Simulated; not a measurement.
# CdPb: a trial structure relaxed

Aim: relax CdPb from this start, CuPt (L1_1) type (R-3m, No. 166), and see where it ends.

Method: DFT PBE, scalar-relativistic, plane waves, PAW.

## (1) The starting structure

The structure is trigonal, space group R-3m (No. 166). The conventional cell has a = 3.376 Å, b = 3.376 Å, c = 16.129 Å, α = 90.00°, β = 90.00°, γ = 120.00°. Cd (site symmetry -3m) is surrounded by 6 Pb at 3.32 Å and 6 Cd at 3.38 Å. Pb (site symmetry -3m) has 6 Cd at 3.32 Å and 6 Pb at 3.38 Å as nearest neighbours.

Structure file:

```
Cd Pb
1.0
     1.68794    0.97453    5.37639
    -1.68794    0.97453    5.37639
     0.00000   -1.94906    5.37639
Cd Pb
1 1
Direct
  0.00000 0.00000 0.00000
  0.50000 0.50000 0.50000
```

## (2) Probe: one point at the start

input.yaml

```yaml
crystal:
  lattice:
    - [1.6879370506, 0.9745309106, 5.3763920872]
    - [-1.6879370506, 0.9745309106, 5.3763920872]
    - [0.0, -1.9490618211, 5.3763920872]
  atoms:
    - { symbol: Cd, position: [0.0, 0.0, 0.0] }
    - { symbol: Pb, position: [0.5, 0.5, 0.5] }
basis:
  ecutwfc: 420
kpoints:
  mp_grid: { grid: [6, 6, 6] }
hamiltonian:
  xc: pbe
scf:
  occupations: { method: gaussian, width: 0.1 }
  lower_state_search: "off"
output:
  forces: true
  stress: true
  eigenvalues: true
```

Command:

```bash
$ dft run input.yaml --threads 1 --pin off --max-ram 2560MiB --backend cpu --events-out ev --progress --plain --runs-dir out
```

Output, shortened:

```text
[...]
SCF converged after 6 iterations
Free energy (F): -20160.659599 eV
[...]
E sigma→0 (E₀):  -20160.656796 eV
Entropy (-TS):   -0.005605 eV (-2.803 meV/atom)
Fermi energy:    12.303646 eV
[...]
--- Forces (eV/Å), atoms counted from 1 ---
  atom   1  Cd     0.00000000     0.00000000     0.00000000
  atom   2  Pb    -0.00000000     0.00000000     0.00000000
[...]
--- Stress (GPa, compression-positive) ---
        0.823473       0.000000      -0.000000
        0.000000       0.823473       0.000000
        0.000000       0.000000       6.554237
  P = ⅓ Tr σ = 2.7337 GPa (27.337 kbar)
--- Band table (eV; the first three rows and the last of 32) ---
  k-point 0: bands = ["-90.5604", "-51.6299", "-51.6016", "-51.6016", "-5.1146", "-5.1074", "-5.1074", "-4.8634", "-4.8634", "0.7908", "3.2981", "3.4771", "3.4771", "3.7056", "3.7056", "8.4652", "8.7730", "19.2595", "19.2595", "22.0220", "23.1776"]
[...]
```

Run time: 0.7 s. Hardware: 1 thread of AMD EPYC 9B45 (Zen 5), shared host; peak memory 0.39 GiB.

From the probe: pressure 2.7 GPa, largest force 0.00 eV/Å, gap on this mesh none (metal). By this gap the next run takes a mesh of 18×18×18.

(Part 1 of 3 ends here.)
